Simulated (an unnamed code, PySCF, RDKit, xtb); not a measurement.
# SiNH4ClOF+: from the formula to a structure

Given the formula SiNH4ClOF+ (charge +1) and nothing else, which arrangement of the atoms is the most stable in the gas at 1000 K, and what are its properties?

Plan: many cheap relaxations first (GFN2-xTB), then density-functional screening, relaxation at r2SCAN-D4/def2-SVP, vibrations and a final energy. The numbers are computed, not measured.

7 further runs of the same task are left out: 7 set aside as unsound or not needed.

## 1. Possible bonding patterns

A program enumerates the bonding patterns with one Lewis structure each (two rings at most, one unusual centre or charged pair), with their diastereomers. O–O, O–halogen and N–halogen bonds and N–N–N chains are not drawn. That gives 8 candidates.

```tsv
label	SMILES	spin
c038	O[NH2+][Si@H](F)Cl	singlet
c141	N[Si@]([OH2+])(F)Cl	singlet
c235	[OH2+]N[Si@H](F)Cl	singlet
c270	[OH2+][NH2+][Si-](F)Cl	singlet
c380	N[OH+][Si@H](F)Cl	singlet
c693	[NH3+][Si@](O)(F)Cl	singlet
c769	[NH3+][OH+][Si-](F)Cl	singlet
c919	[NH3+]O[Si@H](F)Cl	singlet
```

Candidates are built by distance geometry, with a force field where one applies, in up to four conformers (letters a to d). 3 starts with atoms placed at random are added, to find patterns that the rules miss.

## 2. Search with GFN2-xTB

All 18 starts are relaxed the same way. One of them, c380a (enumerated, embedded by distance geometry and MMFF94), in full:

start.xyz

```xyz
9
c380a
Cl    -2.164075     0.080471    -1.857979
F     -2.260735    -0.003991     1.161929
N      0.460302     2.199411     0.813450
O     -0.082138     1.024044     0.051915
Si    -1.792224     0.944034    -0.046554
H      1.484691     1.934075     0.761104
H      0.335953     2.926065     0.195050
H      0.060106     0.114013     0.471034
H     -2.424656     2.269762     0.057243
```

On the command line:

```sh
$ xtb start.xyz --gfn 2 --opt --chrg 1
```

What it wrote, cut to the lines that bear on the results:

```text
* xtb version 6.7.1
[...]
          :  # basis functions                  36          :
[...]
          :  # electrons                        32          :
[...]
          :  Hamiltonian                  GFN2-xTB          :
[...]
          :  net charge                          1          :
          :  unpaired electrons                  0          :
[...]
   *** convergence criteria satisfied after 16 iterations ***
[...]
   *** GEOMETRY OPTIMIZATION CONVERGED AFTER 74 ITERATIONS ***
[...]
   *** convergence criteria satisfied after 3 iterations ***
[...]
         ::                     SUMMARY                     ::
         :::::::::::::::::::::::::::::::::::::::::::::::::::::
         :: total energy             -19.645509043514 Eh    ::
         :: gradient norm              0.000613448180 Eh/a0 ::
         :: HOMO-LUMO gap              4.790652883159 eV    ::
         ::.................................................::
         :: SCC energy               -19.736455728949 Eh    ::
         :: -> isotropic ES            0.129993434012 Eh    ::
         :: -> anisotropic ES         -0.003548481274 Eh    ::
         :: -> anisotropic XC          0.001406159588 Eh    ::
         :: -> dispersion             -0.004830146582 Eh    ::
         :: repulsion energy           0.090946685435 Eh    ::
         :: add. restraining           0.000000000000 Eh    ::
         :: total charge               1.000000000000 e     ::
         :::::::::::::::::::::::::::::::::::::::::::::::::::::
[...]
        16        2.0000           -0.6058530             -16.4861 (HOMO)
        17                         -0.4297998             -11.6954 (LUMO)
[...]
     #   Z          covCN         q      C6AA      α(0)
     1  17 Cl       0.806     0.077    96.813    15.052
     2   9 F        0.705    -0.178    11.020     3.920
     3   7 N        2.628    -0.195    25.252     7.463
     4   8 O        2.436    -0.216    17.554     5.659
     5  14 Si       3.162     0.606   143.255    25.440
     6   1 H        0.860     0.202     1.097     1.641
     7   1 H        0.860     0.211     1.051     1.606
     8   1 H        0.803     0.397     0.490     1.100
     9   1 H        0.924     0.096     1.821     2.110
[...]
     #   Z sym  total        # sym  WBO       # sym  WBO       # sym  WBO
 ---------------------------------------------------------------------------
     1  17 Cl   1.648 --     5 Si   1.492
     2   9 F    1.322 --     5 Si   1.189
     3   7 N    2.893 --     4 O    0.956     6 H    0.951     7 H    0.947
     4   8 O    2.448 --     3 N    0.956     8 H    0.818     5 Si   0.576
     5  14 Si   4.149 --     1 Cl   1.492     2 F    1.189     9 H    0.857
                             4 O    0.576
     6   1 H    0.959 --     3 N    0.951
     7   1 H    0.955 --     3 N    0.947
     8   1 H    0.842 --     4 O    0.818
     9   1 H    0.991 --     5 Si   0.857
 ---------------------------------------------------------------------------
[...]
molecular dipole:
                 x           y           z       tot (Debye)
 q only:       -1.762       2.629      -0.054
   full:       -1.885       2.536      -0.578       8.165
molecular quadrupole (traceless):
[...]
          | TOTAL ENERGY              -19.645509043514 Eh   |
          | GRADIENT NORM               0.000613448180 Eh/α |
          | HOMO-LUMO GAP               4.790652883159 eV   |
           -------------------------------------------------
[...]
```

## 3. What the search left

18 of the 18 relaxations converged; 3 ended on a minimum already found. 15 distinct structures remain:

```tsv
label	start	SMILES after	spin	energy (kcal/mol)	note
c693a	drawn	[NH3+][Si@](O)(F)Cl	singlet	0.0	
c141a	drawn	N[Si@]([OH2+])(F)Cl	singlet	20.2	
c270a	drawn	N[Si@]([OH2+])(F)Cl	singlet	20.3	bonds changed
c638	random	[NH3][Si]([O])([F])[ClH] ‡	singlet	34.9	
c919a	drawn	[NH3+]O[Si@H](F)Cl	singlet	59.8	
c038b	drawn	O[NH2+][Si@H](F)Cl	singlet	69.3	
c038a	drawn	O[NH2+][Si@H](F)Cl	singlet	69.9	
c038c	drawn	O[NH2+][Si@H](F)Cl	singlet	71.1	
c380a	drawn	N[OH+][Si@H](F)Cl	singlet	74.7	
c235d	drawn	[OH2+]N[Si@H](F)Cl	singlet	89.2	
c235c	drawn	[OH2+]N[Si@H](F)Cl	singlet	90.0	
c235b	drawn	[OH2+]N[Si@H](F)Cl	singlet	90.1	
c235a	drawn	[OH2+]N[Si@H](F)Cl	singlet	90.1	
c338	random	FCl.N[Si]#[O+].[H][H]	singlet	129.9	fell apart
c937	random	[ClH2].[H][H].[O][N][Si][F] ‡	singlet	212.1	fell apart
```

‡ marks the bonded skeleton alone, with all bonds drawn single: no Lewis structure was assigned that passes a check against the bond lengths.

## 4. Single points on the low minima

A choice of the minima (the low ones first, few conformers of a pattern, up to a cap) and the lowest that fell apart get a single point at r2SCAN-D4/def2-SVP on the tight-binding geometry, and one at HF/STO-3G for comparison. The lowest singlets are also tried as triplets at the same geometry (label ending in t). The first, c693a:

input.yaml

```yaml
crystal:
  periodic: [false, false, false]
  atoms:
    - {symbol: Cl, position_ang: [-3.275131, 3.188760, 0.652203]}
    - {symbol: F, position_ang: [-1.463601, 2.624923, -1.664595]}
    - {symbol: "N", position_ang: [-0.793177, 1.252682, 0.432453]}
    - {symbol: O, position_ang: [-2.870130, 0.547601, -0.940020]}
    - {symbol: Si, position_ang: [-2.295376, 1.953848, -0.489743]}
    - {symbol: H, position_ang: [-1.063556, 0.661247, 1.221361]}
    - {symbol: H, position_ang: [-0.175733, 1.988321, 0.785326]}
    - {symbol: H, position_ang: [-0.240209, 0.672323, -0.207539]}
    - {symbol: H, position_ang: [-3.602211, 0.302330, -1.506123]}
basis:
  gaussian:
    orbitals: def2-SVP
total_charge: 1
magnetization:
  spin_polarized: false
hamiltonian:
  xc: {name: r2SCAN}
  dispersion: d4
scf:
  lower_state_search: off
output: {orbitals: {seedname: orbitals}}
```

On the command line:

```sh
$ dft run input.yaml --threads 1 --pin off --max-ram 2610MiB --events-out events.jsonl --progress --plain --runs-dir runs
```

What it wrote, cut to the lines that bear on the results:

```text
Warning: RAYON_NUM_THREADS=1 ignored (pool sized by the plan → 1); use --threads N
Functional definition: r2SCAN
  name "r2SCAN"
[...]
1086 factors; their error is unknown
[...]
mean field -26701.76068891 eV, -981.2716062141 hartree, gradient 1.9e-6 eV, S^2 0.000000; 0 other end points of the search recorded, 0 dependent functions left out
reference -26701.76069692 eV, -981.2716065082 hartree; 29, 29 occupied and 69, 69 virtual orbitals, 1086 factors
Total energy: -26701.80626096 eV, -981.2732809558 hartree
Checks for a lower state left out: stability, starts, cluster_reference, orbital_swaps, neighbouring_geometries, increment
```

It took 1.6 s on 1 thread of Intel Xeon 6975P-C (Granite Rapids), shared host.

Relative energies in kcal/mol, each column from its lowest structure that stays in one piece:

```tsv
label	SMILES	spin	GFN2-xTB	HF/STO-3G	r2SCAN-D4/def2-SVP
c693a	[NH3+][Si@](O)(F)Cl	singlet	0.0	0.0	0.0
c141a	N[Si@]([OH2+])(F)Cl	singlet	20.2	14.2	25.0
c270a	N[Si@]([OH2+])(F)Cl	singlet	20.3	14.0	25.1
c638	[NH3][Si]([O])([F])[ClH] ‡	singlet	34.9	115.8	72.7
c141at	N[Si@]([OH2+])(F)Cl	triplet	–	–	177.9
c693at	[NH3+][Si@](O)(F)Cl	triplet	–	–	186.0
c338	FCl.N[Si]#[O+].[H][H]	singlet	129.9	230.3	229.3
```

‡ marks the bonded skeleton alone, with all bonds drawn single: no Lewis structure was assigned that passes a check against the bond lengths.

## 5. Relaxing the best candidates

3 candidates are relaxed at r2SCAN-D4/def2-SVP (chosen among the lowest in one piece). The first, c693a:

Edit input.yaml of step 4 so:

```diff
@@ -13,12 +13,6 @@
 basis:
-  gaussian:
-    orbitals: def2-SVP
+  gaussian: {orbitals: def2-SVP}
 total_charge: 1
-magnetization:
-  spin_polarized: false
-hamiltonian:
-  xc: {name: r2SCAN}
-  dispersion: d4
-scf:
-  lower_state_search: off
-output: {orbitals: {seedname: orbitals}}
+hamiltonian: {xc: {name: r2SCAN}, dispersion: d4}
+scf: {lower_state_search: off}
+relax: {f_tol: 0.003}
```

On the command line:

```sh
$ dft run input.yaml --threads 1 --pin off --max-ram 2610MiB --events-out events.jsonl --progress --plain --runs-dir runs
```

What it wrote, cut to the lines that bear on the results:

```text
Warning: RAYON_NUM_THREADS=1 ignored (pool sized by the plan → 1); use --threads N
[...]
[... 2 set-up lines as earlier in the session ...]
[...]
1086 factors; their error is unknown
[...]
mean field -26701.76068872 eV, -981.2716062070 hartree, gradient 7.1e-6 eV, S^2 0.000000; 0 other end points of the search recorded, 0 dependent functions left out
[...]
reference -26701.76069672 eV, -981.2716065011 hartree; 29, 29 occupied and 69, 69 virtual orbitals, 1086 factors
relax step   1: F+E_penalty+E_count = -26701.80625276 eV  Δ(F+E_penalty+E_count) = +0.000e0 eV  max|allowed force component| = 1.410e0 eV/Å  Δτ_max = 0.0000 Å  (16 SCF iters, accepted)
[...]
relax step   7: F+E_penalty+E_count = -26701.91418541 eV  Δ(F+E_penalty+E_count) = -2.129e-4 eV  max|allowed force component| = 2.138e-2 eV/Å  Δτ_max = 0.0303 Å  (19 SCF iters, accepted)
[...]
Atom 0 at    -3.348203     3.000487     0.721464 Å, force    -0.000106    -0.000127    -0.000153 eV/Å
Atom 1 at    -1.485334     2.810757    -1.606343 Å, force    -0.000087     0.000398     0.000020 eV/Å
Atom 2 at    -0.784636     1.256643     0.439865 Å, force     0.002695    -0.001601     0.001313 eV/Å
Atom 3 at    -2.816382     0.511166    -1.074742 Å, force    -0.000171    -0.001879     0.000147 eV/Å
Atom 4 at    -2.246092     1.910919    -0.538163 Å, force    -0.000083     0.000705    -0.000482 eV/Å
Atom 5 at    -1.037093     0.959279     1.393394 Å, force     0.001018     0.000855    -0.002884 eV/Å
Atom 6 at    -0.029512     1.952524     0.528484 Å, force    -0.002690    -0.002417    -0.000354 eV/Å
Atom 7 at    -0.384591     0.431379    -0.033095 Å, force    -0.001201     0.002714     0.001886 eV/Å
Atom 8 at    -3.647280     0.358879    -1.547541 Å, force     0.000624     0.001351     0.000508 eV/Å
Dipole moment:     0.720134    -0.793408     0.426127 e Å
Checks for a lower state left out: stability, starts, cluster_reference, orbital_swaps, neighbouring_geometries, increment
```

Wall time 54 s (1 thread of Intel Xeon 6975P-C (Granite Rapids), shared host).

Energy change by step (eV): 0.0000, -0.0819, -0.0982, -0.1047, -0.1061, -0.1077, -0.1079, -0.1081, -0.1082, -0.1083, -0.1084, -0.1086, -0.1086, -0.1087, -0.1088, -0.1089, -0.1088, -0.1089, -0.1089, -0.1089, -0.1090, -0.1090, -0.1090, -0.1090, -0.1090, -0.1090.

After the run. Bond lengths: Cl1–Si5 1.997 Å, F2–Si5 1.590 Å, N3–Si5 1.876 Å, O4–Si5 1.604 Å, N3–H6 1.030 Å, N3–H7 1.031 Å, N3–H8 1.032 Å, O4–H9 0.968 Å. Some angles: Cl1–Si5–F2 112.3°, Cl1–Si5–N3 106.9°, Cl1–Si5–O4 119.4°, F2–Si5–N3 100.1°, F2–Si5–O4 116.1°, N3–Si5–O4 98.5°, Si5–N3–H6 113.1°, Si5–N3–H7 112.3°, Si5–N3–H8 110.0°, Si5–O4–H9 127.3°.

## 6. Ranking at r2SCAN-D4/def2-SVP

```tsv
label	spin	r2SCAN-D4/def2-SVP (kcal/mol)	r2SCAN-D4/def2-SVP, relaxed (kcal/mol)	time	note
c693a	singlet	0.0	0.0	54 s	
c270a	singlet	25.1	22.9	43 s	same minimum as c141a
c141a	singlet	25.0	22.9	86 s
```

c693a: Bond lengths: Cl1–Si5 1.997 Å, F2–Si5 1.590 Å, N3–Si5 1.876 Å, O4–Si5 1.604 Å, N3–H6 1.030 Å, N3–H7 1.031 Å, N3–H8 1.032 Å, O4–H9 0.968 Å. Some angles: Cl1–Si5–F2 112.3°, Cl1–Si5–N3 106.9°, Cl1–Si5–O4 119.4°, F2–Si5–N3 100.1°, F2–Si5–O4 116.1°, N3–Si5–O4 98.5°, Si5–N3–H6 113.1°, Si5–N3–H7 112.3°, Si5–N3–H8 110.0°, Si5–O4–H9 127.3°.

c270a: Bond lengths: Cl1–Si5 1.993 Å, F2–Si5 1.591 Å, N3–Si5 1.658 Å, O4–Si5 1.848 Å, O4–H6 0.978 Å, O4–H7 0.976 Å, N3–H8 1.019 Å, N3–H9 1.018 Å. Some angles: Cl1–Si5–F2 114.5°, Cl1–Si5–N3 116.0°, Cl1–Si5–O4 105.4°, F2–Si5–N3 119.2°, F2–Si5–O4 92.3°, N3–Si5–O4 104.7°, Si5–N3–H8 123.5°, Si5–N3–H9 121.7°, Si5–O4–H6 122.5°, Si5–O4–H7 124.0°.

c141a: Bond lengths: Cl1–Si5 1.993 Å, F2–Si5 1.591 Å, N3–Si5 1.658 Å, O4–Si5 1.848 Å, N3–H6 1.019 Å, N3–H7 1.018 Å, O4–H8 0.976 Å, O4–H9 0.978 Å. Some angles: Cl1–Si5–F2 114.5°, Cl1–Si5–N3 116.0°, Cl1–Si5–O4 105.4°, F2–Si5–N3 119.1°, F2–Si5–O4 92.3°, N3–Si5–O4 104.7°, Si5–N3–H6 123.5°, Si5–N3–H7 121.7°, Si5–O4–H8 124.0°, Si5–O4–H9 122.6°.

## 7. Vibrations and thermal terms

The lowest few in one piece go on as finalists. Harmonic vibrations at r2SCAN-D4/def2-SVP test each finalist and give the zero-point energy and the thermal terms. The first, c693a:

input.yaml

```yaml
crystal:
  periodic: [false, false, false]
  atoms:
    - symbol: Cl
      position_ang: [-3.348203, 3.000487, 0.721464]
    - symbol: F
      position_ang: [-1.485334, 2.810757, -1.606343]
    - symbol: N
      position_ang: [-0.784636, 1.256643, 0.439865]
    - symbol: O
      position_ang: [-2.816382, 0.511166, -1.074742]
    - symbol: Si
      position_ang: [-2.246092, 1.910919, -0.538163]
    - symbol: H
      position_ang: [-1.037093, 0.959279, 1.393394]
    - symbol: H
      position_ang: [-0.029512, 1.952524, 0.528484]
    - symbol: H
      position_ang: [-0.384591, 0.431379, -0.033095]
    - symbol: H
      position_ang: [-3.647280, 0.358879, -1.547541]
basis:
  gaussian:
    orbitals: def2-SVP
total_charge: 1
hamiltonian:
  xc: r2scan
  dispersion: d4
scf:
  lower_state_search: "off"
phonons: {}
```

On the command line:

```sh
$ dft run input.yaml --threads 1 --pin off --max-ram 2610MiB --events-out events.jsonl --progress --plain --runs-dir runs
```

What it wrote, cut to the lines that bear on the results:

```text
Warning: RAYON_NUM_THREADS=1 ignored (pool sized by the plan → 1); use --threads N
[... 2 set-up lines as earlier in the session ...]
[...]
1086 factors; their error is unknown
[...]
mean field -26701.86973762 eV, -981.2756136800 hartree, gradient 5.7e-6 eV, S^2 0.000000; 0 other end points of the search recorded, 0 dependent functions left out
[...]
reference -26701.86974562 eV, -981.2756139740 hartree; 29, 29 occupied and 69, 69 virtual orbitals, 1086 factors
[...]
1086 factors; their error is unknown
mean field -26701.86970707 eV, -981.2756125574 hartree, gradient 2.6e-6 eV, S^2 0.000000; 0 other end points of the search recorded, 0 dependent functions left out
[...]
reference -26701.86971507 eV, -981.2756128514 hartree; 29, 29 occupied and 69, 69 virtual orbitals, 1086 factors
[...]
1086 factors; their error is unknown
[...]
Atom 2 at    -0.784636     1.256643     0.439865 Å, force     0.002639    -0.001571     0.001301 eV/Å
Atom 3 at    -2.816382     0.511166    -1.074742 Å, force    -0.000183    -0.002000     0.000110 eV/Å
Atom 4 at    -2.246092     1.910919    -0.538163 Å, force     0.000043     0.000910    -0.000631 eV/Å
Atom 5 at    -1.037093     0.959279     1.393394 Å, force     0.000986     0.000854    -0.002889 eV/Å
Atom 6 at    -0.029512     1.952524     0.528484 Å, force    -0.002658    -0.002408    -0.000345 eV/Å
Atom 7 at    -0.384591     0.431379    -0.033095 Å, force    -0.001193     0.002703     0.001879 eV/Å
Atom 8 at    -3.647280     0.358879    -1.547541 Å, force     0.000643     0.001360     0.000511 eV/Å
Dipole moment:     0.720133    -0.793409     0.426128 e Å
Vibrations: 48.65 171.63 202.65 250.96 286.62 298.04 324.38 557.33 625.69 704.69 821.39 831.88 953.00 1084.24 1385.12 1599.34 1604.78 3386.11 3485.26 3496.35 3853.40 cm⁻¹, zero-point energy 1.610029 eV
Checks for a lower state left out: stability, starts, cluster_reference, orbital_swaps, neighbouring_geometries, increment
```

Wall time 86 s (1 thread of Intel Xeon 6975P-C (Granite Rapids), shared host).

## 8. Thermal terms of the finalists

At 1000 K and 1 atm, ideal gas, rigid rotor and harmonic oscillator:

```tsv
label	SMILES	spin	point group	lowest mode (cm⁻¹)	zero-point (kcal/mol)	G − E (kcal/mol)
c693a	[NH3+][Si@](O)(F)Cl	singlet	C1	49	37.1	-59.4
c141a	N[Si@]([OH2+])(F)Cl	singlet	C1	124	35.8	-61.2
```

Chiral structures get −RT ln 2 for their mirror image.

## 9. Last filter: a higher level

Single points at CCSD(T)/def2-SVP + MP2/def2-TZVPP - MP2/def2-SVP on the refined geometries decide the order.

c693a, CCSD(T)/def2-SVP:

input.yaml

```yaml
basis:
  gaussian:
    orbitals: def2-SVP
crystal:
  periodic: [false, false, false]
  atoms:
    - {symbol: Cl, position_ang: [-3.348203, 3.000487, 0.721464]}
    - {symbol: F, position_ang: [-1.485334, 2.810757, -1.606343]}
    - {symbol: "N", position_ang: [-0.784636, 1.256643, 0.439865]}
    - {symbol: O, position_ang: [-2.816382, 0.511166, -1.074742]}
    - {symbol: Si, position_ang: [-2.246092, 1.910919, -0.538163]}
    - {symbol: H, position_ang: [-1.037093, 0.959279, 1.393394]}
    - {symbol: H, position_ang: [-0.029512, 1.952524, 0.528484]}
    - {symbol: H, position_ang: [-0.384591, 0.431379, -0.033095]}
    - {symbol: H, position_ang: [-3.647280, 0.358879, -1.547541]}
total_charge: 1
correlation:
  method: ccsd_t
  frozen_orbitals: {Si: 5, H: 0, O: 1, Cl: 5, F: 1, "N": 1}
```

On the command line:

```sh
$ dft run input.yaml --threads 1 --pin off --max-ram 2610MiB --events-out events.jsonl --progress --plain --runs-dir runs
```

What it wrote, cut to the lines that bear on the results:

```text
Warning: RAYON_NUM_THREADS=1 ignored (pool sized by the plan → 1); use --threads N
Functional definition: HF
  name "HF"
[...]
930 factors; integrals over basis functions are off by at most 1.1e-3 eV
[...]
mean field -26641.40083438 eV, -979.0534224735 hartree, gradient 1.3e-6 eV, S^2 0.000000; 0 other end points of the search recorded, 0 dependent functions left out
13 core orbitals not correlated: weight in the atoms' cores, before any rotation towards them, 1.000 or more for the frozen orbitals, at most 0.000 for the correlated occupied ones
reference -26641.40083438 eV, -979.0534224735 hartree; 16, 16 occupied and 69, 69 virtual orbitals, 930 factors
second order -20.92715828 eV of doubles, -0.00000000 eV of singles
cycle   1  -21.31374551 eV  change   -3.9e-1 eV  update   9.2e-2
[...]
cycle   8  -21.82972673 eV  change    3.8e-5 eV  update   2.3e-5
perturbative correction -0.45077139 eV, -0.0165655429 hartree
Total energy: -26663.68133250 eV, -979.8722156769 hartree
```

Run time: 6.6 s. Hardware: 1 thread of Intel Xeon 6975P-C (Granite Rapids), shared host.

## 10. c693a at MP2/def2-TZVPP

input.yaml

```yaml
crystal:
  periodic: [false, false, false]
  atoms:
    - symbol: Cl
      position_ang: [-3.348203, 3.000487, 0.721464]
    - symbol: F
      position_ang: [-1.485334, 2.810757, -1.606343]
    - symbol: "N"
      position_ang: [-0.784636, 1.256643, 0.439865]
    - symbol: O
      position_ang: [-2.816382, 0.511166, -1.074742]
    - symbol: Si
      position_ang: [-2.246092, 1.910919, -0.538163]
    - symbol: H
      position_ang: [-1.037093, 0.959279, 1.393394]
    - symbol: H
      position_ang: [-0.029512, 1.952524, 0.528484]
    - symbol: H
      position_ang: [-0.384591, 0.431379, -0.033095]
    - symbol: H
      position_ang: [-3.647280, 0.358879, -1.547541]
basis:
  gaussian: {orbitals: def2-TZVPP}
correlation: {method: mp2, frozen_orbitals: {Si: 5, H: 0, O: 1, Cl: 5, F: 1, "N": 1}}
total_charge: 1
```

On the command line:

```sh
$ dft run input.yaml --threads 1 --pin off --max-ram 2610MiB --events-out events.jsonl --progress --plain --runs-dir runs
```

What it wrote:

```text
Warning: RAYON_NUM_THREADS=1 ignored (pool sized by the plan → 1); use --threads N
[... 2 set-up lines as earlier in the session ...]
  exchange = exact_x
  correlation = 0
1404 factors; integrals over basis functions are off by at most 8.1e-4 eV
mean field evaluation 1: about -26650.1726 eV, gradient 6.4e1 eV
mean field evaluation 2: about -26650.4320 eV, gradient 6.4e1 eV
mean field evaluation 4: about -26656.8648 eV, gradient 3.6e0 eV
mean field evaluation 8: about -26656.9392 eV, gradient 2.8e-1 eV
mean field -26656.93941692 eV, -979.6244548491 hartree, gradient 2.4e-6 eV, S^2 0.000000; 0 other end points of the search recorded, 0 dependent functions left out
13 core orbitals not correlated: weight in the atoms' cores, before any rotation towards them, 1.000 or more for the frozen orbitals, at most 0.000 for the correlated occupied ones
reference -26656.93941692 eV, -979.6244548491 hartree; 16, 16 occupied and 204, 204 virtual orbitals, 1404 factors
second order -27.28232036 eV of doubles, -0.00000000 eV of singles
Total energy: -26684.22173727 eV, -980.6270616297 hartree
```

Run time: 5.7 s. Hardware: 1 thread of Intel Xeon 6975P-C (Granite Rapids), shared host.

[end of part 1 of 2]
